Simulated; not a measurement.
# Ba3C: which structure is lowest, part 3 of 4

Which of 2 starting structures gives the lowest energy for Ba3C? Each is relaxed alike.

DFT PBE, scalar-relativistic, plane waves, PAW.

### Step 8. The relaxation (candidate B)

Contents of input.yaml:

```yaml
crystal:
  lattice:
    - [0.0, 4.0987874102, 4.0987874102]
    - [4.0987874102, 0.0, 4.0987874102]
    - [4.0987874102, 4.0987874102, 0.0]
  atoms:
    - { symbol: Ba, position: [0.5, 0.5, 0.5] }
    - { symbol: Ba, position: [0.25, 0.25, 0.25] }
    - { symbol: Ba, position: [0.75, 0.75, 0.75] }
    - { symbol: C, position: [0.0, 0.0, 0.0] }
basis:
  ecutwfc: 420
kpoints:
  mp_grid: { grid: [10, 10, 10] }
hamiltonian:
  xc: pbe
scf:
  occupations: { method: gaussian, width: 0.1 }
output:
  forces: true
  stress: true
  eigenvalues: true
relax:
  adjacent_minimum: "off"
  f_tol: 0.01
  max_steps: 80
  cell: { stress_tol: 0.05 }
```

Command:

```bash
dft run input.yaml --threads 1 --pin off --max-ram 2560MiB --backend cpu --events-out ev --progress --plain --runs-dir out
```

Log:

```text
Warning: RAYON_NUM_THREADS=1 ignored (pool sized by the plan → 1); use --threads N
Engine: dft, aarch64-unknown-linux-gnu
Pseudopotentials: kind: paw
Pseudopotential: Ba, paw, valence charge 10, recommended cutoff 420 eV (normal), Ba.paw
Pseudopotential: C, paw, valence charge 4, recommended cutoff 420 eV (normal), C.paw
Functional definition: PBE
  parameter kappa = 0.804
  parameter beta = 0.06672455060314922
  exchange = pbe_x(kappa = kappa, mu = beta*pi^2/3)
  correlation = pbe_c(beta = beta)
Crystal: 4 atoms, lattice volume = 137.720 Å³
Basis set: ecut = 420 eV, 2733 PW (Γ), exchange–correlation on 80×80×80 points (8 copies of the dense FFT grid, shifted against one another)
Bands: 21, of which v1, the nominal top of the filled ones, is band 17 counted from 1 (16 counted from 0)
Symmetry: 48 space group operations
Space group: Fm-3m (ITA 225), of the structure as read, at distance tolerance 5.2e-5 Å
k-points: 47 of 1000
Non-local potential: Ba, projectors of the file, l = 0: 3, l = 1: 2, l = 2: 2, l = 3: 2
Non-local potential: C, projectors of the file, l = 0: 2, l = 1: 2, l = 2: 1
PAW form: soft (Blöchl's): semilocal exchange-correlation on the pseudo side does not see the compensation charge
PAW one-centre angular grid: Ba, 194 points (default); XC on 64 Gauss nodes
PAW one-centre angular grid: C, 110 points (default); XC on 64 Gauss nodes
Initial density: superposition of atomic densities (neutral atoms: chi_scale 0, normalization atom), corrected by the library's trained network
Initial wavefunctions: pseudopotential atomic-orbital guess
Functional: x = pbe(κ = 0.804, μ = 0.2195149727645171), c = pbe(β = 0.06672455060314922)
SCF iter   1: F=—  HF=-18094.311279 eV  |F-HF|=—  |Δ(HF+E_count)|=         —  Δρ=2.81e-3  dr2=3.95e-2  ethr=1.77e-3  ⟨swp⟩=9.4  Hψ=5997  notcnv=0
preconditioner: auto → Kerker (q_TF=auto, 2.161 Å⁻¹)  [metal: Δε(μ)=0.009 eV  Ē_g=10.477 eV  σ=0.100 eV  W_gap=0.05  n_scr=14 (ndim 8)  ℏωp=16.7 eV  f_vac=0.000  D(μ)=7.86/eV (n_scr^D=64)]
SCF iter   2: F=—  HF=-18094.307372 eV  |F-HF|=—  |Δ(HF+E_count)|=   3.91e-3  Δρ=2.10e-3  dr2=9.63e-3  ethr=1.16e-4  ⟨swp⟩=1.2  Hψ=1373  notcnv=0
SCF iter   3: F=—  HF=-18094.306203 eV  |F-HF|=—  |Δ(HF+E_count)|=   1.17e-3  Δρ=1.08e-3  dr2=5.97e-3  ethr=2.83e-5  ⟨swp⟩=2.0  Hψ=1237  notcnv=0
SCF iter   4: F=—  HF=-18094.305463 eV  |F-HF|=—  |Δ(HF+E_count)|=   7.40e-4  Δρ=2.15e-4  dr2=6.73e-5  ethr=1.76e-5  ⟨swp⟩=2.0  Hψ=1192  notcnv=0
SCF iter   5: F=—  HF=-18094.305507 eV  |F-HF|=—  |Δ(HF+E_count)|=   4.44e-5  Δρ=5.66e-5  dr2=9.08e-6  ethr=1.98e-7  ⟨swp⟩=2.6  Hψ=1876  notcnv=0
SCF iter   6: F=—  HF=-18094.305507 eV  |F-HF|=—  |Δ(HF+E_count)|=   3.21e-7  Δρ=1.61e-5  dr2=3.17e-7  ethr=2.67e-8  ⟨swp⟩=2.5  Hψ=1913  notcnv=0
SCF iter   7: F=-18094.305507 eV  HF=-18094.305507 eV  |F-HF|=6.05e-9  |Δ(HF+E_count)|=   2.76e-8  Δρ=3.45e-6  dr2=2.25e-8  ethr=2.94e-10  ⟨swp⟩=7.2  Hψ=5620  notcnv=0
SCF 1 converged in 7 iterations: F = -18094.305507 eV  dr2 = 2.25e-8
relax step   1: F+E_penalty+E_count = -18094.30550678 eV  Δ(F+E_penalty+E_count) = +0.000e0 eV  max|allowed force component| = 1.388e-17 eV/Å  Δτ_max = 0.0000 Å  P = -1.807 GPa  Ω = 137.720 Å³  (7 SCF iters, dr2 threshold 1.00e-7 eV, accepted)
Crystal: 4 atoms, lattice volume = 129.015 Å³
Basis set: ecut = 420 eV, 2565 PW (Γ), exchange–correlation on 80×80×80 points (8 copies of the dense FFT grid, shifted against one another)
Initial density: handed on by an earlier stage of this run
Initial wavefunctions: those handed on with the density
iter 1 solved again at ethr=6.67e-5 eV; its pass at ethr=3.10e-3 eV (dr2=2.27e-2 eV) is discarded
SCF iter   1: F=—  HF=-18094.396350 eV  |F-HF|=—  |Δ(HF+E_count)|=         —  Δρ=3.24e-3  dr2=2.31e-2  ethr=6.67e-5  ⟨swp⟩=1.1  Hψ=6192  notcnv=0
preconditioner: auto → Kerker (q_TF=auto, 2.185 Å⁻¹)  [metal: Δε(μ)=0.033 eV  Ē_g=10.527 eV  σ=0.100 eV  W_gap=0.18  n_scr=14 (ndim 8)  ℏωp=17.3 eV  f_vac=0.000  D(μ)=6.93/eV (n_scr^D=58)]
SCF iter   2: F=—  HF=-18094.393226 eV  |F-HF|=—  |Δ(HF+E_count)|=   3.12e-3  Δρ=1.81e-3  dr2=5.89e-3  ethr=6.67e-5  ⟨swp⟩=2.0  Hψ=1197  notcnv=0
SCF iter   3: F=—  HF=-18094.392372 eV  |F-HF|=—  |Δ(HF+E_count)|=   8.54e-4  Δρ=9.22e-4  dr2=1.55e-3  ethr=1.73e-5  ⟨swp⟩=2.0  Hψ=1173  notcnv=0
SCF iter   4: F=—  HF=-18094.391991 eV  |F-HF|=—  |Δ(HF+E_count)|=   3.81e-4  Δρ=3.46e-4  dr2=2.49e-4  ethr=4.57e-6  ⟨swp⟩=2.0  Hψ=1712  notcnv=0
SCF iter   5: F=—  HF=-18094.391928 eV  |F-HF|=—  |Δ(HF+E_count)|=   6.36e-5  Δρ=7.99e-5  dr2=1.47e-5  ethr=7.33e-7  ⟨swp⟩=2.7  Hψ=1820  notcnv=0
SCF iter   6: F=-18094.391924 eV  HF=-18094.391924 eV  |F-HF|=1.05e-7  |Δ(HF+E_count)|=   3.30e-6  Δρ=7.28e-6  dr2=1.84e-7  ethr=1.18e-9  ⟨swp⟩=4.4  Hψ=5513  notcnv=0
SCF 2 converged in 6 iterations: F = -18094.391924 eV  dr2 = 1.84e-7
relax step   2: F+E_penalty+E_count = -18094.39192432 eV  Δ(F+E_penalty+E_count) = -8.642e-2 eV  max|allowed force component| = 2.660e-17 eV/Å  Δτ_max = 0.0000 Å  P = -1.250 GPa  Ω = 129.015 Å³  energy of the carried Pulay correction = +1.815e-3 eV  (6 SCF iters, dr2 threshold 4.00e-7 eV, accepted)
Crystal: 4 atoms, lattice volume = 113.031 Å³
Basis set: ecut = 420 eV, 2229 PW (Γ), exchange–correlation on 80×80×80 points (8 copies of the dense FFT grid, shifted against one another)
iter 1 solved again at ethr=1.97e-4 eV; its pass at ethr=3.10e-3 eV (dr2=6.70e-2 eV) is discarded
SCF iter   1: F=—  HF=-18094.436710 eV  |F-HF|=—  |Δ(HF+E_count)|=         —  Δρ=6.47e-3  dr2=6.74e-2  ethr=1.97e-4  ⟨swp⟩=1.0  Hψ=6940  notcnv=0
preconditioner: auto → Kerker (q_TF=auto, 2.233 Å⁻¹)  [metal: Δε(μ)=0.027 eV  Ē_g=10.638 eV  σ=0.100 eV  W_gap=0.15  n_scr=14 (ndim 8)  ℏωp=18.5 eV  f_vac=0.000  D(μ)=5.89/eV (n_scr^D=58)]
SCF iter   2: F=—  HF=-18094.423891 eV  |F-HF|=—  |Δ(HF+E_count)|=   1.28e-2  Δρ=3.49e-3  dr2=1.66e-2  ethr=1.97e-4  ⟨swp⟩=2.0  Hψ=1160  notcnv=0
SCF iter   3: F=—  HF=-18094.420016 eV  |F-HF|=—  |Δ(HF+E_count)|=   3.88e-3  Δρ=1.71e-3  dr2=4.83e-3  ethr=4.89e-5  ⟨swp⟩=2.8  Hψ=1658  notcnv=0
SCF iter   4: F=—  HF=-18094.418412 eV  |F-HF|=—  |Δ(HF+E_count)|=   1.60e-3  Δρ=2.50e-4  dr2=5.75e-5  ethr=1.42e-5  ⟨swp⟩=2.2  Hψ=1700  notcnv=0
SCF iter   5: F=—  HF=-18094.418446 eV  |F-HF|=—  |Δ(HF+E_count)|=   3.48e-5  Δρ=4.96e-5  dr2=3.50e-6  ethr=1.69e-7  ⟨swp⟩=2.2  Hψ=1770  notcnv=0
SCF iter   6: F=-18094.418448 eV  HF=-18094.418448 eV  |F-HF|=2.47e-8  |Δ(HF+E_count)|=   1.55e-6  Δρ=6.95e-6  dr2=7.76e-8  ethr=1.18e-9  ⟨swp⟩=7.1  Hψ=5689  notcnv=0
SCF 3 converged in 6 iterations: F = -18094.418448 eV  dr2 = 7.76e-8
relax step   3: F+E_penalty+E_count = -18094.41844786 eV  Δ(F+E_penalty+E_count) = -2.652e-2 eV  max|allowed force component| = 2.197e-17 eV/Å  Δτ_max = 0.0000 Å  P = +1.213 GPa  Ω = 113.031 Å³  energy of the carried Pulay correction = +5.479e-3 eV  (6 SCF iters, dr2 threshold 4.00e-7 eV, accepted)
Crystal: 4 atoms, lattice volume = 118.737 Å³
Basis set: ecut = 420 eV, 2277 PW (Γ), exchange–correlation on 80×80×80 points (8 copies of the dense FFT grid, shifted against one another)
iter 1 solved again at ethr=2.91e-5 eV; its pass at ethr=3.10e-3 eV (dr2=9.89e-3 eV) is discarded
SCF iter   1: F=—  HF=-18094.440239 eV  |F-HF|=—  |Δ(HF+E_count)|=         —  Δρ=2.44e-3  dr2=1.01e-2  ethr=2.91e-5  ⟨swp⟩=2.4  Hψ=6832  notcnv=0
preconditioner: auto → Kerker (q_TF=auto, 2.215 Å⁻¹)  [metal: Δε(μ)=0.009 eV  Ē_g=10.652 eV  σ=0.100 eV  W_gap=0.05  n_scr=14 (ndim 8)  ℏωp=18.0 eV  f_vac=0.000  D(μ)=6.43/eV (n_scr^D=58)]
SCF iter   2: F=—  HF=-18094.438215 eV  |F-HF|=—  |Δ(HF+E_count)|=   2.02e-3  Δρ=1.37e-3  dr2=2.87e-3  ethr=2.91e-5  ⟨swp⟩=2.0  Hψ=1141  notcnv=0
SCF iter   3: F=—  HF=-18094.437523 eV  |F-HF|=—  |Δ(HF+E_count)|=   6.92e-4  Δρ=6.91e-4  dr2=9.53e-4  ethr=8.44e-6  ⟨swp⟩=2.9  Hψ=1709  notcnv=0
SCF iter   4: F=—  HF=-18094.437253 eV  |F-HF|=—  |Δ(HF+E_count)|=   2.70e-4  Δρ=1.11e-4  dr2=1.24e-5  ethr=2.80e-6  ⟨swp⟩=2.2  Hψ=1663  notcnv=0
SCF iter   5: F=—  HF=-18094.437263 eV  |F-HF|=—  |Δ(HF+E_count)|=   9.88e-6  Δρ=2.17e-5  dr2=8.32e-7  ethr=3.66e-8  ⟨swp⟩=2.7  Hψ=1804  notcnv=0
SCF iter   6: F=-18094.437263 eV  HF=-18094.437263 eV  |F-HF|=2.25e-9  |Δ(HF+E_count)|=   3.14e-7  Δρ=2.70e-6  dr2=1.19e-8  ethr=1.18e-9  ⟨swp⟩=5.8  Hψ=4817  notcnv=0
SCF 4 converged in 6 iterations: F = -18094.437263 eV  dr2 = 1.19e-8
relax step   4: F+E_penalty+E_count = -18094.43726310 eV  Δ(F+E_penalty+E_count) = -1.882e-2 eV  max|allowed force component| = 3.123e-17 eV/Å  Δτ_max = 0.0000 Å  P = +0.016 GPa  Ω = 118.737 Å³  energy of the carried Pulay correction = +4.118e-3 eV  (6 SCF iters, dr2 threshold 4.00e-7 eV, accepted)
Initial wavefunctions: pseudopotential atomic-orbital guess (no wavefunctions were taken with the density)
iter 1 solved again at ethr=3.59e-8 eV; its pass at ethr=3.10e-3 eV (dr2=1.22e-5 eV) is discarded
SCF iter   1: F=—  HF=-18094.434931 eV  |F-HF|=—  |Δ(HF+E_count)|=         —  Δρ=1.47e-4  dr2=7.03e-6  ethr=3.59e-8  ⟨swp⟩=4.2  Hψ=9504  notcnv=0
preconditioner: auto → Kerker (q_TF=auto, 2.215 Å⁻¹)  [metal: Δε(μ)=0.006 eV  Ē_g=10.618 eV  σ=0.100 eV  W_gap=0.03  n_scr=14 (ndim 8)  ℏωp=18.0 eV  f_vac=0.000  D(μ)=6.41/eV (n_scr^D=58)]
SCF iter   2: F=—  HF=-18094.434947 eV  |F-HF|=—  |Δ(HF+E_count)|=   1.58e-5  Δρ=7.55e-5  dr2=2.45e-6  ethr=2.07e-8  ⟨swp⟩=2.0  Hψ=1224  notcnv=0
SCF iter   3: F=—  HF=-18094.434951 eV  |F-HF|=—  |Δ(HF+E_count)|=   4.35e-6  Δρ=4.21e-5  dr2=2.77e-7  ethr=7.20e-9  ⟨swp⟩=2.0  Hψ=1204  notcnv=0
SCF iter   4: F=—  HF=-18094.434953 eV  |F-HF|=—  |Δ(HF+E_count)|=   1.60e-6  Δρ=1.54e-5  dr2=3.70e-8  ethr=8.14e-10  ⟨swp⟩=2.0  Hψ=1286  notcnv=0
SCF iter   5: F=—  HF=-18094.434953 eV  |F-HF|=—  |Δ(HF+E_count)|=   2.40e-7  Δρ=2.87e-6  dr2=1.37e-9  ethr=1.09e-10  ⟨swp⟩=2.0  Hψ=1384  notcnv=0
SCF iter   6: F=-18094.434953 eV  HF=-18094.434953 eV  |F-HF|=6.91e-11  |Δ(HF+E_count)|=   8.42e-9  Δρ=2.69e-7  dr2=1.71e-11  ethr=1.00e-12  ⟨swp⟩=4.0  Hψ=4702  notcnv=0
SCF 5 converged in 6 iterations: F = -18094.434953 eV  dr2 = 1.71e-11
relax step   5: F+E_penalty+E_count = -18094.43495332 eV  Δ(F+E_penalty+E_count) = +2.310e-3 eV  max|allowed force component| = 2.255e-17 eV/Å  Δτ_max = 0.0000 Å  P = -0.013 GPa  Ω = 118.737 Å³  stress off target by 1.28e-2 GPa  SCF on the basis re-selected at this cell (its energy is not comparable with the rows above)  (6 SCF iters)
basis re-selected at this cell: Δ(F+E_penalty+E_count) = +2.310e-3 eV, ΔP = -0.029 GPa vs the last step (what re-selecting the basis moved, of the pressure what is left beyond the Pulay correction that the steps carried, after the strain that the cell walked since its last selection, with what the two solves' SCF thresholds leave and, on support functions, any second-order correction that the steps lacked; it is no measure of the basis error at this ecutwfc). This SCF's stress stands 1.28e-2 GPa from its target on what of the cell is left free (relax.cell.stress_tol is 5.00e-2 GPa) and its largest allowed force component is 2.26e-17 eV/Å (relax.f_tol is 1.00e-2 eV/Å): within both
SCF converged after 6 iterations
Free energy (F): -18094.434953 eV
Harris-Foulkes:  -18094.434953 eV  (|F-HF|=6.91e-11)
Internal energy: -18094.402901 eV  (E = F + TS)
E sigma→0 (E₀):  -18094.418927 eV
Entropy (-TS):   -0.032052 eV (-8.013 meV/atom)
Fermi energy:    10.930156 eV
--- Per-component energies (eV) ---
  E_band       = -80.281270
  E_kinetic    = 589.785625
  E_local      = -756.341637  (includes V_loc(G=0)·N_el)
  E_nonlocal   = 200.530375
  E_hartree    = 232.433709
  E_xc         = -551.736268
  E_vxc        = -466.569721  (∫ρ·V_xc dr)
  E_paw        = -15776.125504  (= ΣΔE_a)
  E_vpaw       = -112.553329  (= ΣTr[D̂ρ^β])
  E_aug_tail   = -0.000003  (compensation charges beyond the density's cutoff)
  E_ewald      = -2032.949198
  E_smearing   = -0.032052  (= −TS)
  E_closure    = 0.000000  (closes the sum)
  Σ components = -18094.434953   (vs F -18094.434953, Δ=0.00e0)
--- Forces (eV/Å), atoms counted from 1 ---
  atom   1  Ba     0.00000000    -0.00000000     0.00000000
  atom   2  Ba    -0.00000000    -0.00000000     0.00000000
  atom   3  Ba     0.00000000     0.00000000     0.00000000
  atom   4  C     -0.00000000     0.00000000     0.00000000
  max |Σ_I F_I| component: 1.85e-17 eV/Å
--- Stress (GPa, compression-positive) ---
       -0.012769      -0.000000      -0.000000
        0.000000      -0.012769       0.000000
       -0.000000       0.000000      -0.012769
  P = ⅓ Tr σ = -0.0128 GPa (-0.128 kbar)
--- Band table (eV; the first three rows and the last of 47) ---
  k-point 0: bands = ["-18.4859", "-17.4320", "-17.4197", "-4.0683", "-4.0683", "-4.0683", "-3.2618", "-3.2618", "-3.2618", "-2.1529", "-2.1529", "-2.1529", "2.4983", "9.4400", "9.4400", "9.5342", "9.5342", "9.5342", "10.5770", "12.7145", "12.7145"]
  k-point 1: bands = ["-18.4737", "-17.4376", "-17.4293", "-4.1111", "-4.0987", "-4.0987", "-3.2249", "-3.2249", "-3.1575", "-2.2170", "-2.1564", "-2.1564", "2.5351", "9.2489", "9.2489", "9.3276", "9.8635", "9.8635", "10.9504", "12.6018", "12.6248"]
  k-point 2: bands = ["-18.4404", "-17.4605", "-17.4476", "-4.1752", "-4.1678", "-4.1678", "-3.1402", "-3.1402", "-2.9369", "-2.3730", "-2.1640", "-2.1640", "2.6140", "9.1401", "9.1401", "9.1748", "10.3630", "10.3630", "11.4679", "12.2465", "12.4163"]
  k-point 46: bands = ["-18.2846", "-17.5599", "-17.5344", "-4.6340", "-4.3205", "-4.0390", "-3.3384", "-2.4889", "-2.4457", "-2.3656", "-2.2851", "-2.2794", "2.7420", "9.3187", "9.4210", "9.7120", "11.0196", "11.1853", "11.2467", "11.5066", "11.8936"]
--- Relaxed structure (4 steps of the walk, 4 accepted, 1 SCFs on fresh bases) ---
  F+E_penalty+E_count = -18094.43495332 eV   max|allowed force component| = 2.255e-17 eV/Å   (the final SCF, on the basis selected at the relaxed cell)
  cell:  # Å, volume = 118.7366 Å³
    - [-2.977607793602404e-34, 3.901080023887847, 3.9010800238878476]
    - [3.9010800238878476, 7.336539337368552e-34, 3.9010800238878476]
    - [3.9010800238878476, 3.901080023887847, -1.500746294063779e-34]
  atoms:
    - { symbol: Ba, position: [0.49999999999999994, 0.5, 0.5] }
    - { symbol: Ba, position: [0.24999999999999997, 0.25, 0.25] }
    - { symbol: Ba, position: [0.75, 0.7500000000000002, 0.7499999999999999] }
    - { symbol: C, position: [-8.357465094070606e-35, 9.18954068176724e-35, 6.815677975691548e-35] }
```

Run time: 44 s. Hardware: 1 thread of Arm Neoverse V1, shared host; peak memory 0.45 GiB.

The steps of the relaxation:

| step | energy from step 1 (eV/cell) | largest force component (eV/Å) | pressure (GPa) | volume (Å³) |
| --- | --- | --- | --- | --- |
| 1 | 0.0000 | 0.0000 | -1.81 | 137.72 |
| 2 | -0.0864 | 0.0000 | -1.25 | 129.02 |
| 3 | -0.1129 | 0.0000 | 1.21 | 113.03 |
| 4 | -0.1318 | 0.0000 | 0.02 | 118.74 |
| 5 | -0.1294 | 0.0000 | -0.01 | 118.74 |

Step 1 is the start. Step 5 repeats the geometry before it on a plane-wave basis chosen anew for that cell, so its energy need not be comparable with the rows above.

Lengths and angles in the start's conventional setting:

|  | before | after | change |
| --- | --- | --- | --- |
| a (Å) | 8.198 | 7.802 | -4.8 % |
| b (Å) | 8.198 | 7.802 | -4.8 % |
| c (Å) | 8.198 | 7.802 | -4.8 % |
| volume (Å³/atom) | 34.43 | 29.68 | -13.8 % |
| shortest distance (Å) | 3.550 | 3.378 | -4.8 % |
| space group (0.01 Å) | Fm-3m | Fm-3m | same |

The run keeps the 48 symmetry operations of the start, so it could not have lowered the symmetry.

### Step 9. A run with other settings

Contents of input.yaml:

```yaml
crystal:
  lattice:
    - [0.0, 3.9010800239, 3.9010800239]
    - [3.9010800239, 0.0, 3.9010800239]
    - [3.9010800239, 3.9010800239, 0.0]
  atoms:
    - { symbol: Ba, position: [0.5, 0.5, 0.5] }
    - { symbol: Ba, position: [0.25, 0.25, 0.25] }
    - { symbol: Ba, position: [0.75, 0.75, 0.75] }
    - { symbol: C, position: [0.0, 0.0, 0.0] }
basis:
  ecutwfc: 420
kpoints:
  mp_grid: { grid: [10, 10, 10] }
hamiltonian:
  xc: pbe
scf:
  occupations: { method: gaussian, width: 0.1 }
  max_iter: 50
output:
  forces: true
  eigenvalues: true
  stress: true
total_charge: -4
```

Command:

```bash
dft run input.yaml --threads 1 --pin off --max-ram 2560MiB --backend cpu --events-out ev --progress --plain --runs-dir out
```

Log (excerpt; [...] marks lines left out):

```text
Warning: RAYON_NUM_THREADS=1 ignored (pool sized by the plan → 1); use --threads N
[...]
[... 4 set-up lines as earlier in the session ...]
[...]
Crystal: 4 atoms, lattice volume = 118.737 Å³
[...]
  atom   1  Ba     0.00000000    -0.00000000    -0.00000000
  atom   2  Ba    -0.00000000     0.00000000     0.00000000
  atom   3  Ba    -0.00000000     0.00000000     0.00000000
  atom   4  C     -0.00000000     0.00000000    -0.00000000
[...]
--- Stress (GPa, compression-positive) ---
      -30.715174      -0.000000       0.000000
       -0.000000     -30.715174       0.000000
        0.000000      -0.000000     -30.715174
  P = ⅓ Tr σ = -30.7152 GPa (-307.152 kbar)
--- Band table (eV; the first three rows and the last of 47) ---
[... band rows left out ...]
[...]
```

It took 10 s on 1 thread of Arm Neoverse V1, shared host; peak memory 0.42 GiB.

### Step 10. A look at that input

This run ends as converged. It gives a pressure of -31 GPa, far from the sound run.

In the input, total_charge is -4. With this charge the calculation describes a differently charged system.

To undo it: delete total_charge (the default then holds).

| run | ending | energy change | pressure (GPa) | gap (eV) | force (eV/Å) | cycles | time |
| --- | --- | --- | --- | --- | --- | --- | --- |
| step 8 | converged | - | 0.0 | 0.00 | 0.00 | - | 44 s |
| altered | converged | not comparable | -30.7 | 0.00 | 0.00 | 9 | 10 s |

Total energies don't compare across a change of charge; the pressure goes from 0.0 to -30.7 GPa. A charged periodic cell is neutralised by a uniform background, so its energy and pressure also depend on the cell's size.

### Step 11. Second relaxation (candidate B)

input.yaml: that of step 8 with these lines changed.

```diff
@@ -2,5 +2,5 @@
   lattice:
-    - [0.0, 4.0987874102, 4.0987874102]
-    - [4.0987874102, 0.0, 4.0987874102]
-    - [4.0987874102, 4.0987874102, 0.0]
+    - [0.0, 3.9010800239, 3.9010800239]
+    - [3.9010800239, 0.0, 3.9010800239]
+    - [3.9010800239, 3.9010800239, 0.0]
   atoms:
```

Command:

```bash
dft run input.yaml --threads 1 --pin off --max-ram 2560MiB --backend cpu --events-out ev --progress --plain --runs-dir out
```

Log (excerpt; [...] marks lines left out):

```text
Warning: RAYON_NUM_THREADS=1 ignored (pool sized by the plan → 1); use --threads N
[...]
[... 4 set-up lines as earlier in the session ...]
[...]
Crystal: 4 atoms, lattice volume = 118.737 Å³
[...]
  F+E_penalty+E_count = -18094.43495332 eV   max|allowed force component| = 1.388e-17 eV/Å   (the final SCF, on the basis selected at the relaxed cell)
  cell:  # Å, volume = 118.7366 Å³
    - [0.0, 3.9010800239, 3.9010800239]
    - [3.9010800239, 0.0, 3.9010800239]
    - [3.9010800239, 3.9010800239, 0.0]
  atoms:
    - { symbol: Ba, position: [0.5, 0.5, 0.5] }
    - { symbol: Ba, position: [0.25, 0.25, 0.25] }
    - { symbol: Ba, position: [0.75, 0.75, 0.75] }
    - { symbol: C, position: [0.0, 0.0, 0.0] }
```

Wall time 17 s (1 thread of Arm Neoverse V1, shared host); peak memory 0.43 GiB.

Step by step:

| step | energy from step 1 (eV/cell) | largest force component (eV/Å) | pressure (GPa) | volume (Å³) |
| --- | --- | --- | --- | --- |
| 1 | 0.0000 | 0.0000 | -0.01 | 118.74 |
| 2 | 0.0000 | 0.0000 | -0.01 | 118.74 |

Step 1 is the start. Step 2 repeats the geometry before it on a plane-wave basis chosen anew for that cell, so its energy need not be comparable with the rows above.

Lengths and angles in the start's conventional setting:

|  | before | after | change |
| --- | --- | --- | --- |
| a (Å) | 7.802 | 7.802 | 0.0 % |
| b (Å) | 7.802 | 7.802 | 0.0 % |
| c (Å) | 7.802 | 7.802 | 0.0 % |
| volume (Å³/atom) | 29.68 | 29.68 | 0.0 % |
| shortest distance (Å) | 3.378 | 3.378 | 0.0 % |
| space group (0.01 Å) | Fm-3m | Fm-3m | same |

Forces and stress were held to the start's 48 operations: a distortion of lower symmetry was not tested.

### Step 12. Variant: dispersion d3bj, scf.algorithm direct_min, mixing.algorithm anderson, mixing.beta 0.9, mixing.ndim 2

input.yaml: that of step 11 with these lines changed.

```diff
@@ -16,12 +16,10 @@
   xc: pbe
+  dispersion: d3bj
 scf:
   occupations: { method: gaussian, width: 0.1 }
+  algorithm: direct_min
+  mixing: { algorithm: anderson, beta: 0.9, ndim: 2 }
 output:
   forces: true
+  eigenvalues: true
   stress: true
-  eigenvalues: true
-relax:
-  adjacent_minimum: "off"
-  f_tol: 0.01
-  max_steps: 80
-  cell: { stress_tol: 0.05 }
```

Command:

```bash
dft run input.yaml --threads 1 --pin off --max-ram 2560MiB --backend cpu --events-out ev --progress --plain --runs-dir out
```

Log (excerpt; [...] marks lines left out):

```text
Warning: RAYON_NUM_THREADS=1 ignored (pool sized by the plan → 1); use --threads N
[...]
[... 4 set-up lines as earlier in the session ...]
[...]
Crystal: 4 atoms, lattice volume = 118.737 Å³
[...]
--- Stress (GPa, compression-positive) ---
       -1.604169      -0.000000      -0.000000
        0.000000      -1.604169      -0.000000
        0.000000       0.000000      -1.604169
  P = ⅓ Tr σ = -1.6042 GPa (-16.042 kbar)
--- Band table (eV; the first three rows and the last of 47) ---
  k-point 0: bands = ["-18.4859", "-17.4320", "-17.4197", "-4.0682", "-4.0682", "-4.0682", "-3.2618", "-3.2618", "-3.2618", "-2.1529", "-2.1529", "-2.1529", "2.4983", "9.4400", "9.4400", "9.5342", "9.5342", "9.5342", "10.5770", "12.7145", "12.7145"]
[...]
```

Wall time 37 s (1 thread of Arm Neoverse V1, shared host); peak memory 0.52 GiB.

| run | ending | energy change | pressure (GPa) | gap (eV) | force (eV/Å) | cycles | time |
| --- | --- | --- | --- | --- | --- | --- | --- |
| step 11 | converged | 0 | 0.0 | 0.00 | 0.00 | - | 17 s |
| variant | converged | -298.7 meV/atom (offset of the dispersion model) | -1.6 | 0.00 | 0.00 | 8 | 37 s |

Changing the dispersion term, solver and mixing moves the energy by -298.7 meV/atom, and the pressure goes from 0.0 to -1.6 GPa. The dispersion term adds attraction between atoms and pulls the pressure down.

[end of part 3 of 4]
